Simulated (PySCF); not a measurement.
# C3H8O2Si: core binding energies at several levels of theory, part 3 of 4

PySCF 2.14.0. Atoms count from 0.

## 7. Core-electron binding energies: HF, X2C

Job settings and geometry (Å):

```
{"job": {"kind": "xps", "xc": "HF"}, "charge": 0, "multiplicity": 1}
C      2.257097     0.186414    -0.009864
C      1.583429    -0.782766     0.618155
O      0.313697    -1.162905     0.400505
Si    -0.863753    -0.449361    -0.573105
C     -1.275300     1.223717     0.131501
O     -2.151932    -1.484326    -0.573501
H      3.293665     0.383869     0.265354
H      1.819471     0.789418    -0.810010
H      2.059076    -1.380126     1.404904
H     -0.399574    -0.391873    -1.982692
H     -2.099527     1.692992    -0.427114
H     -1.577270     1.135813     1.187341
H     -0.403024     1.894131     0.091582
H     -2.568792    -1.673701     0.271714
```

With the program's defaults for keys left out, this is: delta-SCF UKS HF, pcX-2 on the ionised atom, pcseg-1 elsewhere, spin-free X2C.

Output:

```text
ground state, core basis on atom 0 (C), 159 functions
  cycle   1  E = -557.50418198  |g| = 6.58e-01
  cycle   2  E = -557.58834189  |g| = 3.49e-01
  cycle   3  E = -557.61164850  |g| = 7.36e-02
  cycle   4  E = -557.61320198  |g| = 1.24e-02
  cycle   5  E = -557.61325695  |g| = 5.04e-03
  cycle   6  E = -557.61326418  |g| = 1.12e-03
  cycle   7  E = -557.61326505  |g| = 5.12e-04
  cycle   8  E = -557.61326518  |g| = 1.93e-04
  E(ground) = -557.61326518 Eh
hole in C 1s of atom 0
  cycle   1  E = -546.39010839  |g| = 1.49e+00
  cycle   2  E = -546.72982425  |g| = 8.28e-01
  cycle   3  E = -546.95220070  |g| = 1.25e-01
  cycle   4  E = -546.95924661  |g| = 4.56e-02
  cycle   5  E = -546.96047497  |g| = 2.08e-02
  cycle   6  E = -546.96132907  |g| = 1.24e-02
  cycle   7  E = -546.96172637  |g| = 7.46e-03
  cycle   8  E = -546.96195421  |g| = 4.63e-03
  cycle   9  E = -546.96206475  |g| = 1.74e-03
  cycle  10  E = -546.96207781  |g| = 8.57e-04
  cycle  11  E = -546.96207970  |g| = 3.89e-04
  E(ion) = -546.96207970 Eh   <S^2> = 0.8231   hole on atom = 1.000   binding energy = 289.834 eV
ground state, core basis on atom 1 (C), 159 functions
  cycle   1  E = -557.61651000  |g| = 2.92e-02
  cycle   2  E = -557.61660650  |g| = 6.35e-03
  cycle   3  E = -557.61661510  |g| = 3.33e-03
  cycle   4  E = -557.61661761  |g| = 4.36e-04
  E(ground) = -557.61661761 Eh
hole in C 1s of atom 1
  cycle   1  E = -546.30809151  |g| = 1.49e+00
  cycle   2  E = -546.59819152  |g| = 9.05e-01
  cycle   3  E = -546.86207778  |g| = 1.40e-01
  cycle   4  E = -546.87191233  |g| = 3.97e-02
  cycle   5  E = -546.87363256  |g| = 2.59e-02
  cycle   6  E = -546.87578437  |g| = 2.15e-02
  cycle   7  E = -546.87804534  |g| = 1.97e-02
  cycle   8  E = -546.87996477  |g| = 1.75e-02
  cycle   9  E = -546.88364468  |g| = 7.25e-03
  cycle  10  E = -546.88358326  |g| = 5.14e-03
  cycle  11  E = -546.88372254  |g| = 2.43e-03
  cycle  12  E = -546.88373700  |g| = 6.55e-04
  cycle  13  E = -546.88373747  |g| = 2.45e-04
  E(ion) = -546.88373747 Eh   <S^2> = 1.1442   hole on atom = 1.000   binding energy = 292.057 eV
ground state, core basis on atom 2 (O), 159 functions
  cycle   1  E = -557.64798293  |g| = 4.01e-02
  cycle   2  E = -557.64815012  |g| = 1.01e-02
  cycle   3  E = -557.64816619  |g| = 5.80e-03
  cycle   4  E = -557.64817193  |g| = 7.53e-04
  cycle   5  E = -557.64817219  |g| = 2.79e-04
  E(ground) = -557.64817219 Eh
hole in O 1s of atom 2
  cycle   1  E = -537.06299495  |g| = 2.21e+00
  cycle   2  E = -537.57748833  |g| = 1.18e+00
  cycle   3  E = -537.88266865  |g| = 1.15e-01
  cycle   4  E = -537.88688524  |g| = 3.01e-02
  cycle   5  E = -537.88736380  |g| = 1.36e-02
  cycle   6  E = -537.88756113  |g| = 5.54e-03
  cycle   7  E = -537.88759566  |g| = 2.08e-03
  cycle   8  E = -537.88760344  |g| = 1.32e-03
  cycle   9  E = -537.88760807  |g| = 1.20e-03
  cycle  10  E = -537.88761287  |g| = 1.18e-03
  cycle  11  E = -537.88761809  |g| = 1.18e-03
  cycle  12  E = -537.88762279  |g| = 1.18e-03
  cycle  13  E = -537.88763575  |g| = 1.18e-03
  cycle  14  E = -537.88771252  |g| = 1.13e-03
  cycle  15  E = -537.88784735  |g| = 1.35e-03
  cycle  16  E = -537.88725225  |g| = 2.28e-03
  cycle  17  E = -537.88783774  |g| = 1.41e-03
  cycle  18  E = -537.88784343  |g| = 1.71e-03
  cycle  19  E = -537.88780387  |g| = 2.78e-03
  cycle  20  E = -537.88783272  |g| = 7.41e-04
  cycle  21  E = -537.88783942  |g| = 8.71e-04
  cycle  22  E = -537.88784420  |g| = 6.00e-04
  cycle  23  E = -537.88784650  |g| = 3.50e-04
  E(ion) = -537.88784650 Eh   <S^2> = 0.8159   hole on atom = 1.000   binding energy = 537.706 eV
ground state, core basis on atom 3 (Si), 170 functions
  cycle   1  E = -557.69708259  |g| = 8.93e-02
  cycle   2  E = -557.69766319  |g| = 3.26e-02
  cycle   3  E = -557.69782011  |g| = 1.24e-02
  cycle   4  E = -557.69784980  |g| = 1.28e-03
  cycle   5  E = -557.69785041  |g| = 4.62e-04
  E(ground) = -557.69785041 Eh
hole in Si 1s of atom 3
  cycle   1  E = -488.71744597  |g| = 4.32e+00
  cycle   2  E = -489.64092077  |g| = 1.00e+00
  cycle   3  E = -489.74408968  |g| = 1.27e-01
  cycle   4  E = -489.74898409  |g| = 4.92e-02
  cycle   5  E = -489.74994976  |g| = 9.41e-03
  cycle   6  E = -489.75001539  |g| = 3.57e-03
  cycle   7  E = -489.75003332  |g| = 1.58e-03
  cycle   8  E = -489.75003723  |g| = 8.76e-04
  cycle   9  E = -489.75003843  |g| = 3.95e-04
  E(ion) = -489.75003843 Eh   <S^2> = 0.7537   hole on atom = 1.000   binding energy = 1848.954 eV
hole in Si 2p of atom 3
  cycle   1  E = -553.43590226  |g| = 1.21e+00
  cycle   2  E = -553.70598967  |g| = 4.15e-01
  cycle   3  E = -553.74244234  |g| = 5.65e-02
  cycle   4  E = -553.74369158  |g| = 2.45e-02
  cycle   5  E = -553.74402045  |g| = 7.79e-03
  cycle   6  E = -553.74408872  |g| = 3.53e-03
  cycle   7  E = -553.74411172  |g| = 1.54e-03
  cycle   8  E = -553.74411594  |g| = 7.79e-04
  cycle   9  E = -553.74411683  |g| = 2.94e-04
  E(ion) = -553.74411683 Eh   <S^2> = 0.7583   hole on atom = 1.002   binding energy = 107.587 eV
  2p3/2 = 107.409 eV   2p1/2 = 108.005 eV
ground state, core basis on atom 4 (C), 159 functions
  cycle   1  E = -557.61196092  |g| = 2.71e-02
  cycle   2  E = -557.61205708  |g| = 5.64e-03
  cycle   3  E = -557.61206443  |g| = 3.13e-03
  cycle   4  E = -557.61206651  |g| = 5.47e-04
  cycle   5  E = -557.61206668  |g| = 1.74e-04
  E(ground) = -557.61206668 Eh
hole in C 1s of atom 4
  cycle   1  E = -546.38982148  |g| = 1.49e+00
  cycle   2  E = -546.75806910  |g| = 7.42e-01
  cycle   3  E = -546.93747494  |g| = 9.78e-02
  cycle   4  E = -546.94135438  |g| = 2.39e-02
  cycle   5  E = -546.94181232  |g| = 1.53e-02
  cycle   6  E = -546.94219207  |g| = 7.45e-03
  cycle   7  E = -546.94232926  |g| = 2.10e-03
  cycle   8  E = -546.94233730  |g| = 9.94e-04
  cycle   9  E = -546.94233824  |g| = 2.90e-04
  E(ion) = -546.94233824 Eh   <S^2> = 0.7826   hole on atom = 1.000   binding energy = 290.338 eV
ground state, core basis on atom 5 (O), 159 functions
  cycle   1  E = -557.64639813  |g| = 3.95e-02
  cycle   2  E = -557.64654478  |g| = 7.66e-03
  cycle   3  E = -557.64655412  |g| = 4.12e-03
  cycle   4  E = -557.64655705  |g| = 4.69e-04
  E(ground) = -557.64655705 Eh
hole in O 1s of atom 5
  cycle   1  E = -537.07224448  |g| = 2.20e+00
  cycle   2  E = -537.61051345  |g| = 1.12e+00
  cycle   3  E = -537.86886207  |g| = 9.61e-02
  cycle   4  E = -537.87147783  |g| = 2.01e-02
  cycle   5  E = -537.87181710  |g| = 1.11e-02
  cycle   6  E = -537.87192682  |g| = 4.93e-03
  cycle   7  E = -537.87194948  |g| = 1.52e-03
  cycle   8  E = -537.87195197  |g| = 5.85e-04
  cycle   9  E = -537.87195235  |g| = 1.91e-04
  E(ion) = -537.87195235 Eh   <S^2> = 0.7676   hole on atom = 1.000   binding energy = 538.094 eV
```

Run time: 60 s. Hardware: 1 thread of Arm Neoverse N1, shared host; peak memory 0.56 GiB.

Binding energies by hole, beside the orbital energy of the ground state; the difference holds orbital relaxation and, for a density functional, its self-interaction error:

```tsv
hole	stands for	environment	ΔSCF (eV; 2p as the shell's mean)	−ε (eV)	⟨S²⟩
C1s on C0	C0	β carbon of an enol-ether or enamine type C=C	289.83	305.4	0.823
C1s on C1	C1	alkene carbon bearing oxygen	292.06 (doubtful)	307.7	1.144
O1s on O2	O2	oxygen bonded to C, Si	537.71	560.2	0.816
Si1s on Si3	Si3	silicon bonded to C, 2 O, H	1848.95	1877.0	0.754
Si2p on Si3	Si3	silicon bonded to C, 2 O, H	107.61	116.0	0.758
C1s on C4	C4	methyl carbon bonded to Si	290.34	305.4	0.783
O1s on O5	O5	oxygen bonded to Si, H	538.09	559.8	0.768
```

Doubtful: the ion did not converge, its hole moved, or its ⟨S²⟩ is well above 0.75.

With the spin-orbit splitting: Si3 2p3/2 107.41, 2p1/2 108.00 eV. The table gives each 2p level as the mean over the whole 2p shell (two parts 2p3/2, one part 2p1/2), which differs a little from the single hole in the log.

## 8. Core-electron binding energies: SCAN, X2C

The job, as its differences from that of step 7:

```diff
@@ -1,2 +1,2 @@
-{"job": {"kind": "xps", "xc": "HF"}, "charge": 0, "multiplicity": 1}
+{"job": {"kind": "xps", "basis": "pcX-1"}, "charge": 0, "multiplicity": 1}
 C      2.257097     0.186414    -0.009864
```

With the program's defaults for keys left out, this is: delta-SCF UKS SCAN, pcX-1 on the ionised atom, pcseg-1 elsewhere, spin-free X2C.

Output:

```text
ground state, core basis on atom 0 (C), 138 functions
  cycle   1  E = -559.46974920  |g| = 9.26e-01
  cycle   2  E = -559.19292479  |g| = 1.50e+00
  cycle   3  E = -559.63491289  |g| = 2.05e-01
  cycle   4  E = -559.64386914  |g| = 6.50e-02
  cycle   5  E = -559.64449130  |g| = 4.43e-02
  cycle   6  E = -559.64498699  |g| = 7.99e-03
  cycle   7  E = -559.64499919  |g| = 2.78e-03
  cycle   8  E = -559.64500106  |g| = 1.04e-03
  cycle   9  E = -559.64500112  |g| = 2.35e-04
  E(ground) = -559.69112181 Eh
hole in C 1s of atom 0
  cycle   1  E = -548.41858725  |g| = 1.50e+00
  cycle   2  E = -547.63491634  |g| = 1.87e+00
  cycle   3  E = -548.83751829  |g| = 6.07e-01
  cycle   4  E = -548.91723059  |g| = 4.28e-01
  cycle   5  E = -548.98743199  |g| = 6.86e-02
  cycle   6  E = -548.98890155  |g| = 3.04e-02
  cycle   7  E = -548.98929344  |g| = 7.04e-03
  cycle   8  E = -548.98931408  |g| = 4.40e-03
  cycle   9  E = -548.98932701  |g| = 1.44e-03
  cycle  10  E = -548.98932882  |g| = 7.57e-04
  cycle  11  E = -548.98933026  |g| = 3.15e-04
  E(ion) = -549.03493194 Eh   <S^2> = 0.7757   hole on atom = 1.000   binding energy = 289.970 eV
ground state, core basis on atom 1 (C), 138 functions
  cycle   1  E = -559.64432959  |g| = 5.34e-02
  cycle   2  E = -559.64152164  |g| = 1.14e-01
  cycle   3  E = -559.64497092  |g| = 1.28e-02
  cycle   4  E = -559.64499939  |g| = 6.97e-03
  cycle   5  E = -559.64500542  |g| = 8.23e-04
  cycle   6  E = -559.64500778  |g| = 2.58e-04
  E(ground) = -559.69094558 Eh
hole in C 1s of atom 1
  cycle   1  E = -548.34026336  |g| = 1.50e+00
  cycle   2  E = -544.85292361  |g| = 2.89e+00
  cycle   3  E = -548.50103057  |g| = 9.16e-01
  cycle   4  E = -548.79271491  |g| = 5.04e-01
  cycle   5  E = -548.87617737  |g| = 2.38e-01
  cycle   6  E = -548.89663515  |g| = 1.22e-01
  cycle   7  E = -548.90383543  |g| = 2.26e-02
  cycle   8  E = -548.90426083  |g| = 1.13e-02
  cycle   9  E = -548.90450039  |g| = 7.59e-03
  cycle  10  E = -548.90466578  |g| = 6.31e-03
  cycle  11  E = -548.90477347  |g| = 3.10e-03
  cycle  12  E = -548.90479273  |g| = 1.59e-03
  cycle  13  E = -548.90479438  |g| = 7.01e-04
  cycle  14  E = -548.90479520  |g| = 1.34e-04
  E(ion) = -548.94983254 Eh   <S^2> = 0.8486   hole on atom = 1.000   binding energy = 292.281 eV
ground state, core basis on atom 2 (O), 138 functions
  cycle   1  E = -559.64779222  |g| = 4.10e-02
  cycle   2  E = -559.64675856  |g| = 7.12e-02
  cycle   3  E = -559.64807162  |g| = 1.53e-02
  cycle   4  E = -559.64811746  |g| = 7.77e-03
  cycle   5  E = -559.64812746  |g| = 1.73e-03
  cycle   6  E = -559.64813035  |g| = 2.06e-04
  E(ground) = -559.69122850 Eh
hole in O 1s of atom 2
  cycle   1  E = -539.03352510  |g| = 2.23e+00
  cycle   2  E = -538.25138094  |g| = 2.33e+00
  cycle   3  E = -539.62426920  |g| = 6.89e-01
  cycle   4  E = -539.70513007  |g| = 5.24e-01
  cycle   5  E = -539.85420329  |g| = 7.60e-02
  cycle   6  E = -539.85626540  |g| = 2.94e-02
  cycle   7  E = -539.85666547  |g| = 1.01e-02
  cycle   8  E = -539.85669886  |g| = 5.99e-03
  cycle   9  E = -539.85671950  |g| = 1.85e-03
  cycle  10  E = -539.85672679  |g| = 1.50e-03
  cycle  11  E = -539.85673449  |g| = 1.28e-03
  cycle  12  E = -539.85675032  |g| = 9.33e-04
  cycle  13  E = -539.85676045  |g| = 5.13e-04
  cycle  14  E = -539.85676261  |g| = 2.24e-04
  E(ion) = -539.90092535 Eh   <S^2> = 0.7668   hole on atom = 1.000   binding energy = 538.522 eV
ground state, core basis on atom 3 (Si), 150 functions
  cycle   1  E = -559.74611590  |g| = 1.84e-01
  cycle   2  E = -559.74607280  |g| = 4.81e-02
  cycle   3  E = -559.74571834  |g| = 5.72e-02
  cycle   4  E = -559.74626859  |g| = 1.73e-02
  cycle   5  E = -559.74632616  |g| = 4.85e-03
  cycle   6  E = -559.74633398  |g| = 5.37e-04
  cycle   7  E = -559.74633303  |g| = 9.07e-05
  E(ground) = -559.75005505 Eh
hole in Si 1s of atom 3
  cycle   1  E = -490.78130252  |g| = 4.35e+00
  cycle   2  E = -490.77525368  |g| = 2.18e+00
  cycle   3  E = -491.39751875  |g| = 8.89e-01
  cycle   4  E = -491.77970472  |g| = 3.29e-01
  cycle   5  E = -491.80956467  |g| = 1.80e-01
  cycle   6  E = -491.82256852  |g| = 4.27e-02
  cycle   7  E = -491.82290539  |g| = 3.17e-02
  cycle   8  E = -491.82330531  |g| = 8.58e-03
  cycle   9  E = -491.82334200  |g| = 2.74e-03
  cycle  10  E = -491.82334303  |g| = 1.23e-03
  cycle  11  E = -491.82334583  |g| = 1.41e-04
  E(ion) = -491.83501976 Eh   <S^2> = 0.7520   hole on atom = 1.000   binding energy = 1848.062 eV
hole in Si 2p of atom 3
  cycle   1  E = -555.44430405  |g| = 1.23e+00
  cycle   2  E = -555.31176267  |g| = 1.12e+00
  cycle   3  E = -555.70280866  |g| = 3.42e-01
  cycle   4  E = -555.75198416  |g| = 1.27e-01
  cycle   5  E = -555.75690102  |g| = 4.88e-02
  cycle   6  E = -555.75795136  |g| = 1.31e-02
  cycle   7  E = -555.75802425  |g| = 5.11e-03
  cycle   8  E = -555.75803323  |g| = 2.42e-03
  cycle   9  E = -555.75803489  |g| = 2.72e-04
  E(ion) = -555.77217559 Eh   <S^2> = 0.7518   hole on atom = 1.003   binding energy = 108.244 eV
  2p3/2 = 108.087 eV   2p1/2 = 108.713 eV
ground state, core basis on atom 4 (C), 138 functions
  cycle   1  E = -559.64350956  |g| = 4.57e-02
  cycle   2  E = -559.64334400  |g| = 5.05e-02
  cycle   3  E = -559.64397713  |g| = 7.16e-03
  cycle   4  E = -559.64398294  |g| = 4.58e-03
  cycle   5  E = -559.64398929  |g| = 1.82e-03
  cycle   6  E = -559.64398872  |g| = 3.06e-04
  E(ground) = -559.68981606 Eh
hole in C 1s of atom 4
  cycle   1  E = -548.41034073  |g| = 1.50e+00
  cycle   2  E = -547.72750220  |g| = 1.78e+00
  cycle   3  E = -548.90730660  |g| = 3.86e-01
  cycle   4  E = -548.94137822  |g| = 2.71e-01
  cycle   5  E = -548.96815074  |g| = 7.40e-02
  cycle   6  E = -548.96978708  |g| = 4.03e-02
  cycle   7  E = -548.97060550  |g| = 1.02e-02
  cycle   8  E = -548.97065586  |g| = 3.68e-03
  cycle   9  E = -548.97066662  |g| = 1.42e-03
  cycle  10  E = -548.97066745  |g| = 1.07e-03
  cycle  11  E = -548.97066787  |g| = 2.45e-04
  E(ion) = -549.01549272 Eh   <S^2> = 0.7668   hole on atom = 1.000   binding energy = 290.463 eV
ground state, core basis on atom 5 (O), 138 functions
  cycle   1  E = -559.64623579  |g| = 3.98e-02
  cycle   2  E = -559.64598270  |g| = 4.59e-02
  cycle   3  E = -559.64653326  |g| = 5.52e-03
  cycle   4  E = -559.64653229  |g| = 5.07e-03
  cycle   5  E = -559.64653857  |g| = 6.35e-04
  cycle   6  E = -559.64653810  |g| = 2.03e-04
  E(ground) = -559.68959509 Eh
hole in O 1s of atom 5
  cycle   1  E = -539.04674122  |g| = 2.21e+00
  cycle   2  E = -536.95567923  |g| = 2.50e+00
  cycle   3  E = -539.47963947  |g| = 8.30e-01
  cycle   4  E = -539.80659324  |g| = 2.70e-01
  cycle   5  E = -539.82409188  |g| = 1.99e-01
  cycle   6  E = -539.83846884  |g| = 1.00e-01
  cycle   7  E = -539.84332903  |g| = 1.18e-02
  cycle   8  E = -539.84339042  |g| = 5.40e-03
  cycle   9  E = -539.84340343  |g| = 2.08e-03
  cycle  10  E = -539.84340444  |g| = 7.02e-04
  cycle  11  E = -539.84340465  |g| = 2.71e-04
  E(ion) = -539.88804656 Eh   <S^2> = 0.7610   hole on atom = 1.000   binding energy = 538.828 eV
```

Run time: 66 s. Hardware: 1 thread of Arm Neoverse N1, shared host; peak memory 0.56 GiB.

Binding energies by hole, beside the orbital energy of the ground state; the difference holds orbital relaxation and, for a density functional, its self-interaction error:

```tsv
hole	stands for	environment	ΔSCF (eV; 2p as the shell's mean)	−ε (eV)	⟨S²⟩
C1s on C0	C0	β carbon of an enol-ether or enamine type C=C	289.97	273.1	0.776
C1s on C1	C1	alkene carbon bearing oxygen	292.28	275.2	0.849
O1s on O2	O2	oxygen bonded to C, Si	538.52	516.9	0.767
Si1s on Si3	Si3	silicon bonded to C, 2 O, H	1848.06	1794.4	0.752
Si2p on Si3	Si3	silicon bonded to C, 2 O, H	108.30	97.2	0.752
C1s on C4	C4	methyl carbon bonded to Si	290.46	273.3	0.767
O1s on O5	O5	oxygen bonded to Si, H	538.83	516.5	0.761
```

With the spin-orbit splitting: Si3 2p3/2 108.09, 2p1/2 108.71 eV. The table gives each 2p level as the mean over the whole 2p shell (two parts 2p3/2, one part 2p1/2), which differs a little from the single hole in the log.

(Continued in part 4 of 4.)
